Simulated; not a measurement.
**Ta2H: from a guess to a relaxed structure**

Aim: relax a trial structure of Ta2H and see where it ends.

Program: an electronic-structure code. Level of theory: DFT PBE, scalar-relativistic, plane waves, PAW. These are calculated values, not measurements.

## Step 1: The system as given

It takes space group Fm-3m (No. 225, cubic). The conventional cell has a = 5.231 Å, b = 5.231 Å, c = 5.231 Å, α = 90.00°, β = 90.00°, γ = 90.00°. Ta (site symmetry -43m) is surrounded by 4 H at 2.27 Å. H (site symmetry m-3m) has 8 Ta at 2.27 Å as nearest neighbours.

Structure file:

```
Ta H
1.0
     0.00000    2.61562    2.61562
     2.61562    0.00000    2.61562
     2.61562    2.61562    0.00000
Ta H
2 1
Direct
  0.25000 0.25000 0.25000
  0.75000 0.75000 0.75000
  0.00000 0.00000 0.00000
```

A structure generator made this guess: species swapped into a database cell of TbH2 (Fm-3m, No. 225), with H on the Tb sites and Ta on the H sites. Lengths come from tabulated atomic sizes and are only a guess.

## Step 2: The guess as it stands, on a coarse mesh

File input.yaml:

```yaml
crystal:
  lattice:
    - [0.0, 2.61561944, 2.61561944]
    - [2.61561944, 0.0, 2.61561944]
    - [2.61561944, 2.61561944, 0.0]
  atoms:
    - { symbol: Ta, position: [0.25, 0.25, 0.25] }
    - { symbol: Ta, position: [0.75, 0.75, 0.75] }
    - { symbol: H, position: [0.0, 0.0, 0.0] }
basis:
  ecutwfc: 420
kpoints:
  mp_grid: { grid: [6, 6, 6] }
hamiltonian:
  xc: pbe
scf:
  occupations: { method: gaussian, width: 0.1 }
  lower_state_search: "off"
output:
  forces: true
  stress: true
  eigenvalues: true
```

Command:

```sh
dft run input.yaml --threads 1 --pin off --max-ram 2560MiB --backend cpu --events-out ev --progress --plain --runs-dir out
```

The log of the run (excerpt; [...] marks lines left out):

```text
[...]
SCF converged after 6 iterations
Free energy (F): -19877.707980 eV
[...]
E sigma→0 (E₀):  -19877.706160 eV
Entropy (-TS):   -0.003639 eV (-1.213 meV/atom)
Fermi energy:    19.886520 eV
[...]
--- Forces (eV/Å), atoms counted from 1 ---
  atom   1  Ta    -0.00000000     0.00000000    -0.00000000
  atom   2  Ta     0.00000000    -0.00000000    -0.00000000
  atom   3  H     -0.00000000    -0.00000000    -0.00000000
[...]
--- Stress (GPa, compression-positive) ---
       33.996635       0.000000       0.000000
        0.000000      33.996635       0.000000
        0.000000      -0.000000      33.996635
  P = ⅓ Tr σ = 33.9966 GPa (339.966 kbar)
--- Band table (eV; the first three rows and the last of 16) ---
  k-point 0: bands = ["-47.6240", "-47.1757", "-14.7026", "-14.7026", "-14.7026", "-13.3989", "-13.3989", "-13.3989", "9.5394", "16.0820", "16.0820", "16.0820", "16.2148", "16.2148", "20.8266", "26.6321", "26.6321", "26.6321"]
[...]
```

Run time: 0.45 s. Hardware: 1 thread of Intel Xeon 6975P-C (Granite Rapids), shared host; peak memory 0.32 GiB.

Read-out: pressure 34.0 GPa, largest force 0.00 eV/Å, gap on this mesh none (metal). A cheap, loose relaxation comes first.

## Step 3: Rough relaxation on the coarse mesh

input.yaml: that of step 2 with these lines changed.

```diff
@@ -22 +22,6 @@
   eigenvalues: true
+relax:
+  adjacent_minimum: "off"
+  f_tol: 0.04
+  max_steps: 70
+  cell: { stress_tol: 0.4 }
```

Command:

```sh
dft run input.yaml --threads 1 --pin off --max-ram 2560MiB --backend cpu --events-out ev --progress --plain --runs-dir out
```

The log of the run:

```text
Warning: RAYON_NUM_THREADS=1 ignored (pool sized by the plan → 1); use --threads N
Engine: dft, x86_64-unknown-linux-gnu
Pseudopotentials: kind: paw
Pseudopotential: Ta, paw, valence charge 13, recommended cutoff 420 eV (normal), Ta.paw
Pseudopotential: H, paw, valence charge 1, recommended cutoff 420 eV (normal), H.paw
Functional definition: PBE
  parameter kappa = 0.804
  parameter beta = 0.06672455060314922
  exchange = pbe_x(kappa = kappa, mu = beta*pi^2/3)
  correlation = pbe_c(beta = beta)
Crystal: 3 atoms, lattice volume = 35.789 Å³
Basis set: ecut = 420 eV, 725 PW (Γ), exchange–correlation on 50×50×50 points (8 copies of the dense FFT grid, shifted against one another)
Bands: 18, of which v1, the nominal top of the filled ones, is band 14 counted from 1 (13 counted from 0)
Symmetry: 48 space group operations
Space group: Fm-3m (ITA 225), of the structure as read, at distance tolerance 3.3e-5 Å
k-points: 16 of 216
Non-local potential: Ta, projectors of the file, l = 0: 3, l = 1: 2, l = 2: 2, l = 3: 1
Non-local potential: H, projectors of the file, l = 0: 2, l = 1: 1
PAW form: soft (Blöchl's): semilocal exchange-correlation on the pseudo side does not see the compensation charge
PAW one-centre angular grid: Ta, 590 points (default); XC on 64 Gauss nodes
PAW one-centre angular grid: H, 110 points (default); XC on 64 Gauss nodes
Initial density: superposition of atomic densities (neutral atoms: chi_scale 0, normalization atom), corrected by the library's trained network
Initial wavefunctions: pseudopotential atomic-orbital guess
Functional: x = pbe(κ = 0.804, μ = 0.2195149727645171), c = pbe(β = 0.06672455060314922)
SCF iter   1: F=—  HF=-19877.710892 eV  |F-HF|=—  |Δ(HF+E_count)|=         —  Δρ=6.38e-3  dr2=1.33e-2  ethr=1.77e-3  ⟨swp⟩=5.5  Hψ=1343  notcnv=0
preconditioner: auto → none  [insulator: Δε(μ)=0.358 eV  Ē_g=6.155 eV  σ=0.100 eV  W_gap=0.85  n_scr=14 (ndim 8)  ℏωp=20.6 eV  f_vac=0.000  D(μ)=0.75/eV (n_scr^D=0)  ε∞_Penn≈12.2]
SCF iter   2: F=—  HF=-19877.707647 eV  |F-HF|=—  |Δ(HF+E_count)|=   3.24e-3  Δρ=2.46e-3  dr2=1.04e-3  ethr=4.92e-5  ⟨swp⟩=1.6  Hψ=451  notcnv=0
SCF iter   3: F=—  HF=-19877.707934 eV  |F-HF|=—  |Δ(HF+E_count)|=   2.87e-4  Δρ=6.10e-4  dr2=3.87e-5  ethr=3.85e-6  ⟨swp⟩=2.0  Hψ=340  notcnv=0
SCF iter   4: F=—  HF=-19877.707980 eV  |F-HF|=—  |Δ(HF+E_count)|=   4.60e-5  Δρ=4.05e-5  dr2=3.61e-7  ethr=1.43e-7  ⟨swp⟩=2.4  Hψ=368  notcnv=0
iter 5 did not close the SCF: its close was put off for the readings that it lacked (scf_convergence_deferred on its scf_iter line)
SCF iter   5: F=-19877.707980 eV  HF=-19877.707980 eV  |F-HF|=8.73e-10  |Δ(HF+E_count)|=   5.64e-8  Δρ=6.56e-6  dr2=5.98e-9  ethr=1.34e-9  ⟨swp⟩=2.6  Hψ=459  notcnv=0
SCF iter   6: F=-19877.707980 eV  HF=-19877.707980 eV  |F-HF|=1.09e-11  |Δ(HF+E_count)|=  4.47e-10  Δρ=7.94e-7  dr2=7.07e-11  ethr=2.22e-11  ⟨swp⟩=2.6  Hψ=956  notcnv=0
SCF 1 converged in 6 iterations: F = -19877.707980 eV  dr2 = 7.07e-11
relax step   1: F+E_penalty+E_count = -19877.70797967 eV  Δ(F+E_penalty+E_count) = +0.000e0 eV  max|allowed force component| = 1.927e-17 eV/Å  Δτ_max = 0.0000 Å  P = +33.997 GPa  Ω = 35.789 Å³  (6 SCF iters, dr2 threshold 1.00e-7 eV, accepted)
Crystal: 3 atoms, lattice volume = 41.283 Å³
Basis set: ecut = 420 eV, 869 PW (Γ), exchange–correlation on 50×50×50 points (8 copies of the dense FFT grid, shifted against one another)
Initial density: handed on by an earlier stage of this run
Initial wavefunctions: those handed on with the density
iter 1 solved again at ethr=3.75e-5 eV; its pass at ethr=3.10e-3 eV (dr2=1.01e-2 eV) is discarded
SCF iter   1: F=—  HF=-19878.265292 eV  |F-HF|=—  |Δ(HF+E_count)|=         —  Δρ=5.63e-3  dr2=1.01e-2  ethr=3.75e-5  ⟨swp⟩=1.1  Hψ=1895  notcnv=0
preconditioner: auto → Kerker (q_TF=auto, 2.542 Å⁻¹)  [metal: Δε(μ)=0.087 eV  Ē_g=5.416 eV  σ=0.100 eV  W_gap=0.45  n_scr=14 (ndim 8)  ℏωp=19.2 eV  f_vac=0.000  D(μ)=2.49/eV (n_scr^D=26)]
SCF iter   2: F=—  HF=-19878.266901 eV  |F-HF|=—  |Δ(HF+E_count)|=   1.61e-3  Δρ=3.45e-3  dr2=4.30e-3  ethr=3.74e-5  ⟨swp⟩=1.0  Hψ=288  notcnv=0
SCF iter   3: F=—  HF=-19878.266602 eV  |F-HF|=—  |Δ(HF+E_count)|=   2.98e-4  Δρ=4.60e-4  dr2=1.44e-4  ethr=1.59e-5  ⟨swp⟩=2.0  Hψ=358  notcnv=0
SCF iter   4: F=—  HF=-19878.266582 eV  |F-HF|=—  |Δ(HF+E_count)|=   2.09e-5  Δρ=1.25e-4  dr2=4.25e-6  ethr=5.33e-7  ⟨swp⟩=2.0  Hψ=357  notcnv=0
SCF iter   5: F=—  HF=-19878.266582 eV  |F-HF|=—  |Δ(HF+E_count)|=   4.42e-7  Δρ=2.54e-5  dr2=3.20e-7  ethr=1.57e-8  ⟨swp⟩=2.2  Hψ=453  notcnv=0
SCF iter   6: F=-19878.266582 eV  HF=-19878.266582 eV  |F-HF|=7.13e-10  |Δ(HF+E_count)|=   1.80e-8  Δρ=2.70e-6  dr2=1.74e-9  ethr=1.11e-9  ⟨swp⟩=4.5  Hψ=979  notcnv=0
SCF 2 converged in 6 iterations: F = -19878.266582 eV  dr2 = 1.74e-9
relax step   2: F+E_penalty+E_count = -19878.26658193 eV  Δ(F+E_penalty+E_count) = -5.586e-1 eV  max|allowed force component| = 6.322e-17 eV/Å  Δτ_max = 0.0000 Å  P = +2.482 GPa  Ω = 41.283 Å³  energy of the carried Pulay correction = -3.644e-3 eV  (6 SCF iters, dr2 threshold 3.00e-7 eV, accepted)
Crystal: 3 atoms, lattice volume = 41.787 Å³
iter 1 solved again at ethr=2.18e-7 eV; its pass at ethr=3.10e-3 eV (dr2=5.89e-5 eV) is discarded
SCF iter   1: F=—  HF=-19878.270994 eV  |F-HF|=—  |Δ(HF+E_count)|=         —  Δρ=4.11e-4  dr2=4.43e-5  ethr=2.18e-7  ⟨swp⟩=3.1  Hψ=1742  notcnv=0
preconditioner: auto → Kerker (q_TF=auto, 2.537 Å⁻¹)  [metal: Δε(μ)=0.088 eV  Ē_g=5.346 eV  σ=0.100 eV  W_gap=0.47  n_scr=14 (ndim 8)  ℏωp=19.1 eV  f_vac=0.000  D(μ)=2.72/eV (n_scr^D=26)]
SCF iter   2: F=—  HF=-19878.271002 eV  |F-HF|=—  |Δ(HF+E_count)|=   7.55e-6  Δρ=2.42e-4  dr2=1.86e-5  ethr=1.64e-7  ⟨swp⟩=1.0  Hψ=288  notcnv=0
SCF iter   3: F=—  HF=-19878.271001 eV  |F-HF|=—  |Δ(HF+E_count)|=   5.71e-7  Δρ=3.17e-5  dr2=6.95e-7  ethr=6.88e-8  ⟨swp⟩=2.0  Hψ=365  notcnv=0
iter 4 did not close the SCF: its close was put off for the readings that it lacked (scf_convergence_deferred on its scf_iter line)
SCF iter   4: F=-19878.271001 eV  HF=-19878.271001 eV  |F-HF|=1.91e-9  |Δ(HF+E_count)|=   1.25e-7  Δρ=7.29e-6  dr2=1.36e-8  ethr=2.57e-9  ⟨swp⟩=2.0  Hψ=361  notcnv=0
iter 5 did not close the SCF: its close was put off for the readings that it lacked (scf_convergence_deferred on its scf_iter line)
SCF iter   5: F=-19878.271001 eV  HF=-19878.271001 eV  |F-HF|=1.27e-10  |Δ(HF+E_count)|=   3.62e-9  Δρ=1.72e-6  dr2=1.26e-9  ethr=5.03e-11  ⟨swp⟩=1.6  Hψ=303  notcnv=0
SCF iter   6: F=-19878.271001 eV  HF=-19878.271001 eV  |F-HF|=1.46e-11  |Δ(HF+E_count)|=  3.27e-11  Δρ=1.63e-7  dr2=5.58e-12  ethr=4.68e-12  ⟨swp⟩=1.1  Hψ=714  notcnv=0
SCF 3 converged in 6 iterations: F = -19878.271001 eV  dr2 = 5.58e-12
relax step   3: F+E_penalty+E_count = -19878.27100127 eV  Δ(F+E_penalty+E_count) = -4.419e-3 eV  max|allowed force component| = 6.168e-17 eV/Å  Δτ_max = 0.0000 Å  P = +0.539 GPa  Ω = 41.787 Å³  energy of the carried Pulay correction = -3.953e-3 eV  (6 SCF iters, dr2 threshold 3.00e-7 eV, accepted)
Crystal: 3 atoms, lattice volume = 41.933 Å³
iter 1 solved again at ethr=1.74e-8 eV; its pass at ethr=3.10e-3 eV (dr2=4.70e-6 eV) is discarded
SCF iter   1: F=—  HF=-19878.271157 eV  |F-HF|=—  |Δ(HF+E_count)|=         —  Δρ=1.16e-4  dr2=3.52e-6  ethr=1.74e-8  ⟨swp⟩=3.1  Hψ=1720  notcnv=0
preconditioner: auto → Kerker (q_TF=auto, 2.535 Å⁻¹)  [metal: Δε(μ)=0.087 eV  Ē_g=5.328 eV  σ=0.100 eV  W_gap=0.46  n_scr=14 (ndim 8)  ℏωp=19.0 eV  f_vac=0.000  D(μ)=2.77/eV (n_scr^D=26)]
SCF iter   2: F=—  HF=-19878.271156 eV  |F-HF|=—  |Δ(HF+E_count)|=   1.31e-6  Δρ=6.86e-5  dr2=1.48e-6  ethr=1.30e-8  ⟨swp⟩=1.0  Hψ=288  notcnv=0
iter 3 did not close the SCF: its close was put off for the readings that it lacked (scf_convergence_deferred on its scf_iter line)
SCF iter   3: F=-19878.271156 eV  HF=-19878.271156 eV  |F-HF|=1.67e-8  |Δ(HF+E_count)|=   3.35e-8  Δρ=8.89e-6  dr2=5.44e-8  ethr=5.48e-9  ⟨swp⟩=2.0  Hψ=365  notcnv=0
iter 4 did not close the SCF: its close was put off for the readings that it lacked (scf_convergence_deferred on its scf_iter line)
SCF iter   4: F=-19878.271156 eV  HF=-19878.271156 eV  |F-HF|=9.82e-11  |Δ(HF+E_count)|=   9.27e-9  Δρ=1.98e-6  dr2=1.14e-9  ethr=2.02e-10  ⟨swp⟩=2.0  Hψ=362  notcnv=0
iter 5 did not close the SCF: its close was put off for the readings that it lacked (scf_convergence_deferred on its scf_iter line)
SCF iter   5: F=-19878.271156 eV  HF=-19878.271156 eV  |F-HF|=0.00e0  |Δ(HF+E_count)|=  1.67e-10  Δρ=4.70e-7  dr2=9.37e-11  ethr=4.21e-12  ⟨swp⟩=1.6  Hψ=307  notcnv=0
SCF iter   6: F=-19878.271156 eV  HF=-19878.271156 eV  |F-HF|=7.28e-12  |Δ(HF+E_count)|=  1.09e-11  Δρ=4.52e-8  dr2=4.26e-13  ethr=1.00e-12  ⟨swp⟩=1.0  Hψ=640  notcnv=0
SCF 4 converged in 6 iterations: F = -19878.271156 eV  dr2 = 4.26e-13
relax step   4: F+E_penalty+E_count = -19878.27115585 eV  Δ(F+E_penalty+E_count) = -1.546e-4 eV  max|allowed force component| = 5.551e-17 eV/Å  Δτ_max = 0.0000 Å  P = -0.003 GPa  Ω = 41.933 Å³  energy of the carried Pulay correction = -4.041e-3 eV  (6 SCF iters, dr2 threshold 3.00e-7 eV, accepted)
Basis set: ecut = 420 eV, 869 PW (Γ), exchange–correlation on 54×54×54 points (8 copies of the dense FFT grid, shifted against one another)
Initial wavefunctions: pseudopotential atomic-orbital guess (no wavefunctions were taken with the density)
iter 1 solved again at ethr=1.64e-7 eV; its pass at ethr=3.10e-3 eV (dr2=4.42e-5 eV) is discarded
SCF iter   1: F=—  HF=-19878.276618 eV  |F-HF|=—  |Δ(HF+E_count)|=         —  Δρ=7.90e-4  dr2=1.47e-5  ethr=1.64e-7  ⟨swp⟩=2.9  Hψ=2007  notcnv=0
SCF iter   2: F=—  HF=-19878.276930 eV  |F-HF|=—  |Δ(HF+E_count)|=   3.12e-4  Δρ=4.07e-4  dr2=4.03e-6  ethr=5.43e-8  ⟨swp⟩=1.8  Hψ=301  notcnv=0
SCF iter   3: F=—  HF=-19878.277038 eV  |F-HF|=—  |Δ(HF+E_count)|=   1.08e-4  Δρ=8.37e-6  dr2=4.85e-9  ethr=1.49e-8  ⟨swp⟩=3.0  Hψ=537  notcnv=0
SCF iter   4: F=—  HF=-19878.277038 eV  |F-HF|=—  |Δ(HF+E_count)|=   1.86e-7  Δρ=1.24e-6  dr2=3.61e-10  ethr=1.80e-11  ⟨swp⟩=2.1  Hψ=344  notcnv=0
iter 5 did not close the SCF: its close was put off for the readings that it lacked (scf_convergence_deferred on its scf_iter line)
SCF iter   5: F=-19878.277038 eV  HF=-19878.277038 eV  |F-HF|=7.28e-12  |Δ(HF+E_count)|=  7.28e-11  Δρ=1.97e-7  dr2=1.03e-11  ethr=1.34e-12  ⟨swp⟩=2.2  Hψ=401  notcnv=0
SCF iter   6: F=-19878.277038 eV  HF=-19878.277038 eV  |F-HF|=7.28e-12  |Δ(HF+E_count)|=  1.09e-11  Δρ=2.20e-8  dr2=1.03e-13  ethr=1.00e-12  ⟨swp⟩=2.0  Hψ=717  notcnv=0
SCF 5 converged in 6 iterations: F = -19878.277038 eV  dr2 = 1.03e-13
relax step   5: F+E_penalty+E_count = -19878.27703766 eV  Δ(F+E_penalty+E_count) = -5.882e-3 eV  max|allowed force component| = 5.551e-17 eV/Å  Δτ_max = 0.0000 Å  P = +0.083 GPa  Ω = 41.933 Å³  stress off target by 8.32e-2 GPa  SCF on the basis re-selected at this cell (its energy is not comparable with the rows above)  (6 SCF iters)
basis re-selected at this cell: Δ(F+E_penalty+E_count) = -5.882e-3 eV, ΔP = +0.086 GPa vs the last step (what re-selecting the basis moved, of the pressure what is left beyond the Pulay correction that the steps carried, after the strain that the cell walked since its last selection, with what the two solves' SCF thresholds leave and, on support functions, any second-order correction that the steps lacked; it is no measure of the basis error at this ecutwfc). The dense FFT grid was sized anew with the basis: this SCF ran on 27×27×27 points, the steps before it on 25×25×25, so part of this shift can come from that change (see relax.cell in the input reference). This SCF's stress stands 8.32e-2 GPa from its target on what of the cell is left free (relax.cell.stress_tol is 4.00e-1 GPa) and its largest allowed force component is 5.55e-17 eV/Å (relax.f_tol is 4.00e-2 eV/Å): within both
SCF converged after 6 iterations
Free energy (F): -19878.277038 eV
Harris-Foulkes:  -19878.277038 eV  (|F-HF|=7.28e-12)
Internal energy: -19878.263200 eV  (E = F + TS)
E sigma→0 (E₀):  -19878.270119 eV
Entropy (-TS):   -0.013838 eV (-4.613 meV/atom)
Fermi energy:    16.653664 eV
--- Per-component energies (eV) ---
  E_band       = -264.908155
  E_kinetic    = 744.034392
  E_local      = -1307.367100  (includes V_loc(G=0)·N_el)
  E_nonlocal   = 33.136841
  E_hartree    = 455.126913
  E_xc         = -444.751347
  E_vxc        = -418.321797  (∫ρ·V_xc dr)
  E_paw        = -16794.018320  (= ΣΔE_a)
  E_vpaw       = -226.643831  (= ΣTr[D̂ρ^β])
  E_aug_tail   = -0.000496  (compensation charges beyond the density's cutoff)
  E_ewald      = -2564.424084
  E_smearing   = -0.013838  (= −TS)
  E_closure    = -0.000000  (closes the sum)
  Σ components = -19878.277038   (vs F -19878.277038, Δ=0.00e0)
--- Forces (eV/Å), atoms counted from 1 ---
  atom   1  Ta    -0.00000000     0.00000000     0.00000000
  atom   2  Ta     0.00000000    -0.00000000    -0.00000000
  atom   3  H      0.00000000    -0.00000000    -0.00000000
  max |Σ_I F_I| component: 1.39e-17 eV/Å
--- Stress (GPa, compression-positive) ---
        0.083201      -0.000000      -0.000000
       -0.000000       0.083201      -0.000000
       -0.000000      -0.000000       0.083201
  P = ⅓ Tr σ = 0.0832 GPa (0.832 kbar)
--- Band table (eV; the first three rows and the last of 16) ---
  k-point 0: bands = ["-51.0979", "-50.8610", "-17.9508", "-17.9508", "-17.9508", "-17.1137", "-17.1137", "-17.1137", "7.1712", "13.6342", "13.6342", "13.6382", "13.6382", "13.6382", "17.6037", "22.2108", "22.2108", "22.2108"]
  k-point 1: bands = ["-51.0817", "-50.8766", "-17.9118", "-17.9015", "-17.9015", "-17.1919", "-17.1773", "-17.1773", "7.6837", "13.1732", "13.9890", "13.9890", "14.0851", "14.0851", "18.8418", "21.2396", "21.5295", "21.5295"]
  k-point 2: bands = ["-51.0378", "-50.9194", "-17.7956", "-17.7624", "-17.7624", "-17.3855", "-17.3450", "-17.3450", "8.8835", "12.8530", "15.0511", "15.0511", "15.2628", "15.2628", "19.0371", "19.8005", "19.8005", "19.9612"]
  k-point 15: bands = ["-50.9973", "-50.9579", "-18.2196", "-18.1375", "-17.8391", "-17.2970", "-16.9861", "-16.9372", "9.9161", "12.9954", "13.8977", "14.2354", "15.4559", "18.2052", "18.6686", "18.7046", "19.0393", "19.7759"]
--- Relaxed structure (4 steps of the walk, 4 accepted, 1 SCFs on fresh bases) ---
  F+E_penalty+E_count = -19878.27703766 eV   max|allowed force component| = 5.551e-17 eV/Å   (the final SCF, on the basis selected at the relaxed cell)
  cell:  # Å, volume = 41.9332 Å³
    - [6.62398364274495e-34, 2.757461611025532, 2.757461611025532]
    - [2.757461611025532, -5.8596778378279966e-33, 2.757461611025532]
    - [2.757461611025532, 2.757461611025532, -7.08256712572487e-33]
  atoms:
    - { symbol: Ta, position: [0.25, 0.25, 0.25] }
    - { symbol: Ta, position: [0.7500000000000001, 0.7500000000000001, 0.7500000000000001] }
    - { symbol: H, position: [4.080433725154578e-34, -5.76271780482357e-34, -9.868718157328738e-35] }
```

Wall time 2.2 s (1 thread of Intel Xeon 6975P-C (Granite Rapids), shared host); peak memory 0.35 GiB.

Step by step:

```csv
step,E - E(step 1) (eV/cell),largest force component (eV/Å),pressure (GPa),volume (Å³)
1,0.0000,0.0000,34.00,35.79
2,-0.5586,0.0000,2.48,41.28
3,-0.5630,0.0000,0.54,41.79
4,-0.5632,0.0000,0.00,41.93
5,-0.5691,0.0000,0.08,41.93
```

Step 1 is the start. Step 5 repeats the geometry before it on a plane-wave basis chosen anew for that cell, so its energy need not be comparable with the rows above.

Lengths and angles in the start's conventional setting:

|  | before | after | change |
| --- | --- | --- | --- |
| a (Å) | 5.231 | 5.515 | +5.4 % |
| b (Å) | 5.231 | 5.515 | +5.4 % |
| c (Å) | 5.231 | 5.515 | +5.4 % |
| volume (Å³/atom) | 11.93 | 13.98 | +17.2 % |
| shortest distance (Å) | 2.265 | 2.388 | +5.4 % |
| space group (0.01 Å) | Fm-3m | Fm-3m | same |

The run keeps the 48 symmetry operations of the start, so it could not have lowered the symmetry.

[end of part 1 of 2]
